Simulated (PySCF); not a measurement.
**Dy(CN)3: structure and properties**

Program: PySCF 2.14.0. Level of theory: TPSS, Dy lcecp-1-SVP with ECP55, C def2-SVP, N def2-SVP; scalar-relativistic core potentials, no spin–orbit coupling. These are calculated values, not measurements.

**1. The system as given**

7 atoms, charge 0, spin multiplicity 1.

Bond lengths: Dy1–C2 2.439 Å, Dy1–C4 2.439 Å, Dy1–C6 2.439 Å, C2–N3 1.170 Å, C4–N5 1.170 Å, C6–N7 1.170 Å. Angles: C2–Dy1–C4 120.0°, C2–Dy1–C6 120.0°, C4–Dy1–C6 120.0°, Dy1–C2–N3 180.0°, Dy1–C4–N5 180.0°, Dy1–C6–N7 180.0°.

Geometry (Å):

```csv
atom,x (Å),y (Å),z (Å)
Dy1,0.0000,0.0000,0.0000
C2,2.4391,0.0000,0.0000
N3,3.6091,0.0000,0.0000
C4,-1.2196,2.1123,0.0000
N5,-1.8046,3.1256,0.0000
C6,-1.2196,-2.1123,0.0000
N7,-1.8046,-3.1256,0.0000
```

Formal oxidation states: Dy +3. Each metal's 9 4f electrons lie in its core potential, so multiplicities, spins and levels count the valence alone.

**2. SCF at the start, singlet**

run.py (the lines that set the calculation) reads:

```python
mol = gto.M(atom='''
Dy     0.00000     0.00000     0.00000
C      2.43910     0.00000     0.00000
N      3.60910     0.00000     0.00000
C     -1.21960     2.11230     0.00000
N     -1.80460     3.12560     0.00000
C     -1.21960    -2.11230     0.00000
N     -1.80460    -3.12560     0.00000''',
    basis={'Dy': 'lcecp-1-SVP', 'C': 'def2-SVP', 'N': 'def2-SVP'},
    ecp={'Dy': 'lcecp-1-SVP'},
    charge=0, spin=0)
mf = dft.RKS(mol, xc='TPSS')
mf.grids.atom_grid = (50, 194)  # f atoms: unpruned, at least (60, 302)
mf = mf.density_fit()  # fitting sets: Dy AutoAux, C def2-universal-JKFIT, N def2-universal-JKFIT
mf.conv_tol = 1e-08; mf.max_cycle = 55
mf.kernel(dm0)  # dm0: free metal ions and neutral atoms
```

Started as:

```bash
$ OMP_NUM_THREADS=2 python run.py
```

**Question.** How long does this run take on 2 threads of Arm Neoverse V2, shared host, and how much memory does it need?

About 5.7 s, with a peak of 0.65 GiB.
